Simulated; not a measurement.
# BiS (Pm-3m): a series of runs

One crystal, BiS, is run at these levels: revPBE, BLYP, PBE; tasks: relaxation of cell and atoms, single point.

All numbers are computed with an electronic-structure code; they aren't measurements. Logs are shortened: lines on timing, memory, paths and dates and some standing lists are left out, and cuts for length are marked.

## (1) The structure

Symmetry: Pm-3m, No. 221, cubic system. Conventional cell: a = 4.003 Å, b = 4.003 Å, c = 4.003 Å, α = 90.00°, β = 90.00°, γ = 90.00°. Bi (site symmetry m-3m) is surrounded by 8 S at 3.47 Å. S (site symmetry m-3m) is surrounded by 8 Bi at 3.47 Å.

The cell was built by a generator and needn't be a form met in nature.

## (2) Relaxation of cell and atoms, revPBE

File input.yaml:

```yaml
crystal:
  lattice:
    - [4.00294434, 0.0, 0.0]
    - [0.0, 4.00294434, 0.0]
    - [0.0, 0.0, 4.00294434]
  atoms:
    - { symbol: Bi, position: [0.5, 0.5, 0.5] }
    - { symbol: S, position: [0.0, 0.0, 0.0] }
hamiltonian:
  xc: revpbe
  pseudopotentials: { kind: paw }
kpoints:
  mp_grid: { grid: [7, 7, 7] }
scf:
  occupations: { method: fermi_dirac, width: 0.05 }
output:
  forces: true
  stress: true
  eigenvalues: true
relax:
  f_tol: 0.01
  max_steps: 40
  cell: { stress_tol: 0.05 }
```

Potentials or basis: built-in PAW.

On the command line:

```sh
$ dft run input.yaml --threads 2 --pin off --max-ram 5632MiB --backend cpu --events-out ev --progress --plain --runs-dir out
```

The program printed:

```text
Warning: RAYON_NUM_THREADS=2 ignored (pool sized by the plan → 2); use --threads N
Engine: dft, aarch64-unknown-linux-gnu
Pseudopotentials: kind: paw
Pseudopotential: Bi, paw, valence charge 15, recommended cutoff 420 eV (normal), Bi.paw
Pseudopotential: S, paw, valence charge 6, recommended cutoff 420 eV (normal), S.paw
Functional definition: revPBE
  parameter kappa = 1.245
  parameter beta = 0.06672455060314922
  exchange = pbe_x(kappa = kappa, mu = beta*pi^2/3)
  correlation = pbe_c(beta = beta)
Crystal: 2 atoms, lattice volume = 64.141 Å³
Basis set: ecut = 420 eV, 1237 PW (Γ), exchange–correlation on 54×54×54 points (8 copies of the dense FFT grid, shifted against one another)
Bands: 15, of which v1, the nominal top of the filled ones, is band 11 counted from 1 (10 counted from 0)
Symmetry: 48 space group operations
Space group: Pm-3m (ITA 221), of the structure as read, at distance tolerance 4.0e-5 Å
k-points: 20 of 343
Non-local potential: Bi, projectors of the file, l = 0: 2, l = 1: 2, l = 2: 2, l = 3: 2
Non-local potential: S, projectors of the file, l = 0: 2, l = 1: 2, l = 2: 2
PAW form: soft (Blöchl's): semilocal exchange-correlation on the pseudo side does not see the compensation charge
PAW frozen core: Bi, regenerated for the run's functional, and the local potential with it (the file was generated under x = pbe(κ = 0.804, μ = 0.2195149727645171), c = pbe(β = 0.06672455060314922))
PAW frozen core: S, regenerated for the run's functional, and the local potential with it (the file was generated under x = pbe(κ = 0.804, μ = 0.2195149727645171), c = pbe(β = 0.06672455060314922))
PAW one-centre angular grid: Bi, 590 points (default); XC on 64 Gauss nodes
PAW one-centre angular grid: S, 110 points (default); XC on 64 Gauss nodes
Initial density: superposition of atomic densities (neutral atoms: chi_scale 0, normalization atom), corrected by the library's trained network
Initial wavefunctions: pseudopotential atomic-orbital guess
Functional: x = revpbe(κ = 1.245, μ = 0.2195149727645171), c = pbe(β = 0.06672455060314922)
SCF iter   1: F=—  HF=-13311.343127 eV  |F-HF|=—  |Δ(HF+E_count)|=         —  Δρ=2.33e-3  dr2=7.75e-3  ethr=1.77e-3  ⟨swp⟩=6.2  Hψ=1700  notcnv=0
preconditioner: auto → Resta (q_TF=auto, 2.265 Å⁻¹)  ε∞=3.7  [insulator: Δε(μ)=0.130 eV  Ē_g=9.385 eV  σ=0.050 eV  W_gap=0.52  n_scr=18 (ndim 8)  ℏωp=15.4 eV  f_vac=0.000  D(μ)=1.14/eV (n_scr^D=6)  ε∞_Penn≈3.7]
SCF iter   2: F=—  HF=-13311.341781 eV  |F-HF|=—  |Δ(HF+E_count)|=   1.35e-3  Δρ=1.04e-3  dr2=1.66e-3  ethr=3.69e-5  ⟨swp⟩=2.5  Hψ=635  notcnv=0
SCF iter   3: F=—  HF=-13311.341668 eV  |F-HF|=—  |Δ(HF+E_count)|=   1.13e-4  Δρ=2.97e-4  dr2=1.17e-4  ethr=7.90e-6  ⟨swp⟩=1.1  Hψ=311  notcnv=0
SCF iter   4: F=—  HF=-13311.341663 eV  |F-HF|=—  |Δ(HF+E_count)|=   5.01e-6  Δρ=4.97e-5  dr2=1.78e-6  ethr=5.55e-7  ⟨swp⟩=1.8  Hψ=347  notcnv=0
SCF iter   5: F=—  HF=-13311.341810 eV  |F-HF|=—  |Δ(HF+E_count)|=   1.47e-4  Δρ=1.32e-5  dr2=1.91e-7  ethr=8.48e-9  ⟨swp⟩=2.1  Hψ=510  notcnv=0
SCF iter   6: F=-13311.341810 eV  HF=-13311.341810 eV  |F-HF|=2.97e-8  |Δ(HF+E_count)|=   2.96e-8  Δρ=6.06e-6  dr2=4.05e-8  ethr=4.76e-10  ⟨swp⟩=7.0  Hψ=1444  notcnv=0
SCF 1 converged in 6 iterations: F = -13311.341810 eV  dr2 = 4.05e-8
relax step   1: F+E_penalty+E_count = -13311.34181014 eV  Δ(F+E_penalty+E_count) = +0.000e0 eV  max|allowed force component| = 3.115e-28 eV/Å  Δτ_max = 0.0000 Å  P = -10.011 GPa  Ω = 64.141 Å³  (6 SCF iters, dr2 threshold 1.00e-7 eV, accepted)
Crystal: 2 atoms, lattice volume = 55.211 Å³
Basis set: ecut = 420 eV, 1045 PW (Γ), exchange–correlation on 54×54×54 points (8 copies of the dense FFT grid, shifted against one another)
Initial density: handed on by an earlier stage of this run
Initial wavefunctions: those handed on with the density
iter 1 solved again at ethr=1.62e-5 eV; its pass at ethr=3.10e-3 eV (dr2=3.39e-3 eV) is discarded
SCF iter   1: F=—  HF=-13311.841313 eV  |F-HF|=—  |Δ(HF+E_count)|=         —  Δρ=2.16e-3  dr2=2.94e-3  ethr=1.62e-5  ⟨swp⟩=2.9  Hψ=2407  notcnv=0
preconditioner: auto → none  [insulator: Δε(μ)=0.182 eV  Ē_g=10.001 eV  σ=0.050 eV  W_gap=0.70  n_scr=6 (ndim 8)  ℏωp=16.6 eV  f_vac=0.000  D(μ)=1.15/eV (n_scr^D=6)  ε∞_Penn≈3.7]
SCF iter   2: F=—  HF=-13311.840744 eV  |F-HF|=—  |Δ(HF+E_count)|=   5.68e-4  Δρ=1.09e-3  dr2=4.04e-4  ethr=1.40e-5  ⟨swp⟩=2.4  Hψ=511  notcnv=0
[... 35 lines left out ...]
iter 1 solved again at ethr=5.77e-9 eV; its pass at ethr=3.10e-3 eV (dr2=1.21e-6 eV) is discarded
SCF iter   1: F=—  HF=-13312.045641 eV  |F-HF|=—  |Δ(HF+E_count)|=         —  Δρ=3.09e-5  dr2=5.37e-7  ethr=5.77e-9  ⟨swp⟩=3.0  Hψ=2097  notcnv=0
preconditioner: auto → none  [metal: Δε(μ)=0.070 eV  Ē_g=18.982 eV  σ=0.050 eV  W_gap=0.34  n_scr=6 (ndim 8)  ℏωp=24.7 eV  f_vac=0.000  D(μ)=1.78/eV (n_scr^D=18)]
SCF iter   2: F=—  HF=-13312.045710 eV  |F-HF|=—  |Δ(HF+E_count)|=   6.84e-5  Δρ=1.52e-5  dr2=8.55e-8  ethr=2.56e-9  ⟨swp⟩=2.9  Hψ=529  notcnv=0
iter 3 did not close the SCF: its close was put off for the readings that it lacked (scf_convergence_deferred on its scf_iter line)
SCF iter   3: F=-13312.045710 eV  HF=-13312.045710 eV  |F-HF|=1.37e-9  |Δ(HF+E_count)|=   1.55e-8  Δρ=3.10e-6  dr2=3.84e-9  ethr=4.07e-10  ⟨swp⟩=2.5  Hψ=392  notcnv=0
iter 4 did not close the SCF: its close was put off for the readings that it lacked (scf_convergence_deferred on its scf_iter line)
SCF iter   4: F=-13312.045710 eV  HF=-13312.045710 eV  |F-HF|=1.09e-11  |Δ(HF+E_count)|=   1.49e-9  Δρ=4.60e-7  dr2=8.83e-11  ethr=1.83e-11  ⟨swp⟩=2.0  Hψ=407  notcnv=0
iter 5 did not close the SCF: its close was put off for the readings that it lacked (scf_convergence_deferred on its scf_iter line)
SCF iter   5: F=-13312.045710 eV  HF=-13312.045710 eV  |F-HF|=9.09e-12  |Δ(HF+E_count)|=  4.91e-11  Δρ=4.18e-8  dr2=4.29e-13  ethr=1.00e-12  ⟨swp⟩=2.2  Hψ=393  notcnv=0
SCF iter   6: F=-13312.045710 eV  HF=-13312.045710 eV  |F-HF|=7.28e-12  |Δ(HF+E_count)|=  1.82e-12  Δρ=7.22e-9  dr2=1.27e-14  ethr=1.00e-12  ⟨swp⟩=1.0  Hψ=680  notcnv=0
SCF 5 converged in 6 iterations: F = -13312.045710 eV  dr2 = 1.27e-14
relax step   5: F+E_penalty+E_count = -13312.04570976 eV  Δ(F+E_penalty+E_count) = -3.672e-5 eV  max|allowed force component| = 8.546e-30 eV/Å  Δτ_max = 0.0000 Å  P = -0.001 GPa  Ω = 47.407 Å³  energy of the carried Pulay correction = +2.156e-3 eV  (6 SCF iters, dr2 threshold 2.86e-8 eV, accepted)
Basis set: ecut = 420 eV, 925 PW (Γ), exchange–correlation on 50×50×50 points (8 copies of the dense FFT grid, shifted against one another)
Initial wavefunctions: pseudopotential atomic-orbital guess (no wavefunctions were taken with the density)
iter 1 solved again at ethr=2.15e-6 eV; its pass at ethr=3.10e-3 eV (dr2=4.52e-4 eV) is discarded
SCF iter   1: F=—  HF=-13312.043908 eV  |F-HF|=—  |Δ(HF+E_count)|=         —  Δρ=2.55e-4  dr2=5.40e-6  ethr=2.15e-6  ⟨swp⟩=3.0  Hψ=2358  notcnv=0
SCF iter   2: F=—  HF=-13312.044091 eV  |F-HF|=—  |Δ(HF+E_count)|=   1.84e-4  Δρ=1.18e-4  dr2=9.82e-7  ethr=2.57e-8  ⟨swp⟩=2.4  Hψ=514  notcnv=0
SCF iter   3: F=—  HF=-13312.044102 eV  |F-HF|=—  |Δ(HF+E_count)|=   1.05e-5  Δρ=1.79e-5  dr2=2.52e-8  ethr=4.68e-9  ⟨swp⟩=2.9  Hψ=530  notcnv=0
SCF iter   4: F=—  HF=-13312.044102 eV  |F-HF|=—  |Δ(HF+E_count)|=   6.90e-8  Δρ=2.42e-6  dr2=9.03e-10  ethr=1.20e-10  ⟨swp⟩=2.0  Hψ=506  notcnv=0
iter 5 did not close the SCF: its close was put off for the readings that it lacked (scf_convergence_deferred on its scf_iter line)
SCF iter   5: F=-13312.044102 eV  HF=-13312.044102 eV  |F-HF|=1.27e-11  |Δ(HF+E_count)|=   1.56e-9  Δρ=1.55e-7  dr2=4.63e-12  ethr=4.30e-12  ⟨swp⟩=2.3  Hψ=457  notcnv=0
SCF iter   6: F=-13312.044102 eV  HF=-13312.044102 eV  |F-HF|=3.64e-12  |Δ(HF+E_count)|=  1.27e-11  Δρ=2.31e-8  dr2=1.65e-13  ethr=1.00e-12  ⟨swp⟩=5.0  Hψ=1385  notcnv=0
SCF 6 converged in 6 iterations: F = -13312.044102 eV  dr2 = 1.65e-13
relax step   6: F+E_penalty+E_count = -13312.04410191 eV  Δ(F+E_penalty+E_count) = +1.608e-3 eV  max|allowed force component| = 2.551e-29 eV/Å  Δτ_max = 0.0000 Å  P = -0.018 GPa  Ω = 47.407 Å³  stress off target by 1.83e-2 GPa  SCF on the basis re-selected at this cell (its energy is not comparable with the rows above)  (6 SCF iters)
basis re-selected at this cell: Δ(F+E_penalty+E_count) = +1.608e-3 eV, ΔP = -0.017 GPa vs the last step (what re-selecting the basis moved, of the pressure what is left beyond the Pulay correction that the steps carried, after the strain that the cell walked since its last selection, with what the two solves' SCF thresholds leave and, on support functions, any second-order correction that the steps lacked; it is no measure of the basis error at this ecutwfc). The dense FFT grid was sized anew with the basis: this SCF ran on 25×25×25 points, the steps before it on 27×27×27, so part of this shift can come from that change (see relax.cell in the input reference). This SCF's stress stands 1.83e-2 GPa from its target on what of the cell is left free (relax.cell.stress_tol is 5.00e-2 GPa) and its largest allowed force component is 2.55e-29 eV/Å (relax.f_tol is 1.00e-2 eV/Å): within both
SCF converged after 6 iterations
Free energy (F): -13312.044102 eV
Harris-Foulkes:  -13312.044102 eV  (|F-HF|=3.64e-12)
Internal energy: -13312.030408 eV  (E = F + TS)
E sigma→0 (E₀):  -13312.037255 eV
Entropy (-TS):   -0.013693 eV (-6.847 meV/atom)
Fermi energy:    11.174184 eV
--- Per-component energies (eV) ---
  E_band       = -74.969975
  E_kinetic    = 405.650259
  E_local      = -1495.843094  (includes V_loc(G=0)·N_el)
  E_nonlocal   = 589.992404
  E_hartree    = 473.334923
  E_xc         = -248.435252
  E_vxc        = -231.078420  (∫ρ·V_xc dr)
  E_paw        = -11276.417992  (= ΣΔE_a)
  E_vpaw       = -290.360563  (= ΣTr[D̂ρ^β])
  E_aug_tail   = -0.000418  (compensation charges beyond the density's cutoff)
  E_ewald      = -1760.324779
  E_core_change = 0.013541  (= ΣΔE_core)
  E_smearing   = -0.013693  (= −TS)
  E_closure    = 0.000000  (closes the sum)
  Σ components = -13312.044102   (vs F -13312.044102, Δ=0.00e0)
--- Forces (eV/Å), atoms counted from 1 ---
  atom   1  Bi    -0.00000000    -0.00000000     0.00000000
  atom   2  S      0.00000000     0.00000000     0.00000000
  max |Σ_I F_I| component: 5.00e-29 eV/Å
--- Stress (GPa, compression-positive) ---
       -0.018292      -0.000000      -0.000000
        0.000000      -0.018292      -0.000000
       -0.000000      -0.000000      -0.018292
  P = ⅓ Tr σ = -0.0183 GPa (-0.183 kbar)
--- Band table (eV; the first three rows and the last of 20) ---
  k-point 0: bands = ["-12.7392", "-12.7392", "-12.6168", "-12.6168", "-12.6168", "-3.9833", "1.6634", "7.9792", "7.9792", "7.9792", "14.9063", "14.9063", "15.2595", "15.2595", "15.2595"]
  k-point 1: bands = ["-12.7384", "-12.7211", "-12.6224", "-12.6224", "-12.6163", "-3.7837", "1.3290", "7.8463", "8.1621", "8.1621", "13.7096", "14.7986", "14.7986", "15.0850", "16.4019"]
  k-point 2: bands = ["-12.7366", "-12.6803", "-12.6351", "-12.6351", "-12.6151", "-3.2049", "0.4132", "7.9260", "8.6553", "8.6553", "11.7384", "13.7291", "13.7291", "15.6056", "18.8788"]
  k-point 19: bands = ["-12.6768", "-12.6759", "-12.6759", "-12.5930", "-12.5930", "-1.0981", "1.1812", "6.6361", "7.0029", "7.0029", "8.9387", "8.9387", "9.8390", "22.1003", "22.6214"]
--- Relaxed structure (5 steps of the walk, 5 accepted, 1 SCFs on fresh bases) ---
  F+E_penalty+E_count = -13312.04410191 eV   max|allowed force component| = 2.551e-29 eV/Å   (the final SCF, on the basis selected at the relaxed cell)
  cell:  # Å, volume = 47.4072 Å³
    - [3.619219396822042, 3.266056197356687e-33, 3.085500265070384e-33]
    - [2.238893560350162e-33, 3.6192193968220425, -1.2839532962581571e-33]
    - [4.012354050806741e-36, -1.2839532962581571e-33, 3.6192193968220425]
  atoms:
    - { symbol: Bi, position: [0.5, 0.5000000000000001, 0.5000000000000001] }
    - { symbol: S, position: [5.613163905354635e-35, -2.4056416737107567e-35, 1.603761115833426e-35] }
```

Wall time 5.1 s (2 threads of Arm Neoverse V1, shared host); peak memory 0.32 GiB.

Results:

```yaml
Free_energy: -13312.0441 eV
Relaxed_volume: 23.70 Å³/atom
Relaxed_cell: a = 3.619 Å, b = 3.619 Å, c = 3.619 Å, α = 90.00°, β = 90.00°, γ = 90.00°
Space_group_after_relaxing_to_0.05_Å: Pm-3m (No. 221)
Energy_gained_by_relaxing: 351.1 meV/atom
Ionic_steps: 6
Pressure_after_relaxing: 0.0 GPa
Band_gap_on_the_k_mesh: none (metal or under the smearing width)
```

The path:
```csv
step,energy change (eV),largest force (eV/Å),volume (Å³)
1,0.0000,0.0000,64.14
2,-0.4992,0.0000,55.21
3,-0.7036,0.0000,47.15
4,-0.7039,0.0000,47.48
5,-0.7039,0.0000,47.41
6,-0.7023,0.0000,47.41
```

Final structure:
```
CELL_PARAMETERS angstrom
3.61922 0.00000 0.00000
0.00000 3.61922 0.00000
0.00000 0.00000 3.61922
ATOMIC_POSITIONS crystal
Bi 0.50000 0.50000 0.50000
S 0.00000 0.00000 0.00000
```

Levels at points of the mesh, in eV from the Fermi level:
```tsv
k point	band 7	band 8	band 9	band 10	band 11	band 12	band 13	band 14
(0.00, 0.00, 0.00)	-9.51	-3.19	-3.19	-3.19	3.73	3.73	4.09	4.09
```

Caveat: the volume moved by over 15 %; the plane-wave basis is chosen anew once the cell has moved, so the energies of steps on either side of that aren't comparable; spin-orbit coupling is left out, which moves the levels of the heavy elements; the PAW data sets come from PBE, with cores solved anew for the run's functional, which leaves a small shift of forces and pressure.

## (3) Relaxation of cell and atoms, BLYP

input.yaml: that of step 2 with these lines changed.

```diff
@@ -9,3 +9,3 @@
 hamiltonian:
-  xc: revpbe
+  xc: blyp
   pseudopotentials: { kind: paw }
@@ -19,2 +19,6 @@
   eigenvalues: true
+  write_density: true
+  write_potential: true
+  elf: true
+  volumetric_format: npy
 relax:
```

Potentials or basis: built-in PAW.

On the command line:

```sh
$ dft run input.yaml --threads 2 --pin off --max-ram 5632MiB --backend cpu --events-out ev --progress --plain --runs-dir out
```

Wall time 5.5 s (2 threads of Arm Neoverse V1, shared host); peak memory 0.32 GiB.

The run converged. Its results:

| Item | Value |
| --- | --- |
| Free energy | -13331.5889 eV |
| Relaxed volume | 25.19 Å³/atom |
| Relaxed cell | a = 3.693 Å, b = 3.693 Å, c = 3.693 Å, α = 90.00°, β = 90.00°, γ = 90.00° |
| Space group after relaxing (to 0.05 Å) | Pm-3m (No. 221) |
| Energy gained by relaxing | 216.6 meV/atom |
| Ionic steps | 6 |
| Pressure after relaxing | 0.0 GPa |
| Band gap on the k mesh | none (metal or under the smearing width) |

The path:
| step | energy change (eV) | largest force (eV/Å) | volume (Å³) |
| --- | --- | --- | --- |
| 1 | 0.0000 | 0.0000 | 64.14 |
| 2 | -0.3625 | 0.0000 | 55.21 |
| 3 | -0.3968 | 0.0000 | 47.27 |
| 4 | -0.4340 | 0.0000 | 50.90 |
| 5 | -0.4352 | 0.0000 | 50.38 |
| 6 | -0.4333 | 0.0000 | 50.38 |

Final structure:
```
CELL_PARAMETERS angstrom
3.69326 0.00000 0.00000
0.00000 3.69326 0.00000
0.00000 0.00000 3.69326
ATOMIC_POSITIONS crystal
Bi 0.50000 0.50000 0.50000
S 0.00000 0.00000 0.00000
```

Levels at points of the mesh, in eV from the Fermi level:
```
           k point  band 7  band 8  band 9  band 10  band 11  band 12  band 13  band 14
(0.00, 0.00, 0.00)   -9.79   -2.96   -2.96    -2.96     3.56     3.56     3.56     4.24
```

Caveat: the volume moved by over 15 %; the plane-wave basis is chosen anew once the cell has moved, so the energies of steps on either side of that aren't comparable; spin-orbit coupling is left out, which moves the levels of the heavy elements; the PAW data sets come from PBE, with cores solved anew for the run's functional, which leaves a small shift of forces and pressure.

## (4) Single point, PBE

input.yaml: that of step 3 with these lines changed.

```diff
@@ -9,3 +9,3 @@
 hamiltonian:
-  xc: blyp
+  xc: pbe
   pseudopotentials: { kind: paw }
@@ -14,3 +14,3 @@
 scf:
-  occupations: { method: fermi_dirac, width: 0.05 }
+  occupations: { method: gaussian, width: 0.012 }
 output:
@@ -23,5 +23 @@
   volumetric_format: npy
-relax:
-  f_tol: 0.01
-  max_steps: 40
-  cell: { stress_tol: 0.05 }
```

On the command line:

```sh
$ dft run input.yaml --threads 2 --pin off --max-ram 5632MiB --backend cpu --events-out ev --progress --plain --runs-dir out
```

It took 1 s on 2 threads of Arm Neoverse V1, shared host; peak memory 0.31 GiB.

Results (log left out):

```
Free energy            : -13297.7187 eV
Pressure               : -10.9 GPa
Band gap on the k mesh : none (metal or under the smearing width)
```

Levels at points of the mesh, in eV from the Fermi level:
| k point | band 8 | band 9 | band 10 | band 11 | band 12 | band 13 |
| --- | --- | --- | --- | --- | --- | --- |
| (0.00, 0.00, 0.00) | -2.27 | -2.27 | -2.27 | 2.42 | 2.42 | 2.42 |

Caveat: spin-orbit coupling is left out, which moves the levels of the heavy elements.

## (5) Summary

| task | level | cell | smearing | gap on the mesh (eV) | pressure (GPa) | relaxed volume (Å³/atom) |
| --- | --- | --- | --- | --- | --- | --- |
| relaxation of cell and atoms | revPBE | relaxed | fermi-dirac 0.05 eV | none | 0.0 | 23.70 |
| relaxation of cell and atoms | BLYP | relaxed | fermi-dirac 0.05 eV | none | 0.0 | 25.19 |
| single point | PBE | as given | gaussian 0.012 eV | none | -10.9 | - |

Alike in all rows: potentials or basis built-in PAW; no spin polarisation; k mesh 7 × 7 × 7; cutoff (eV) 420.

Caveats: spin-orbit coupling is left out, which moves the levels of the heavy elements; the volume moved by over 15 % (some runs); the plane-wave basis is chosen anew once the cell has moved, so the energies of steps on either side of that aren't comparable (some runs); the PAW data sets come from PBE, with cores solved anew for the run's functional, which leaves a small shift of forces and pressure (some runs).

Total energies depend on the potentials used, so only differences within one code and one set of settings carry meaning.
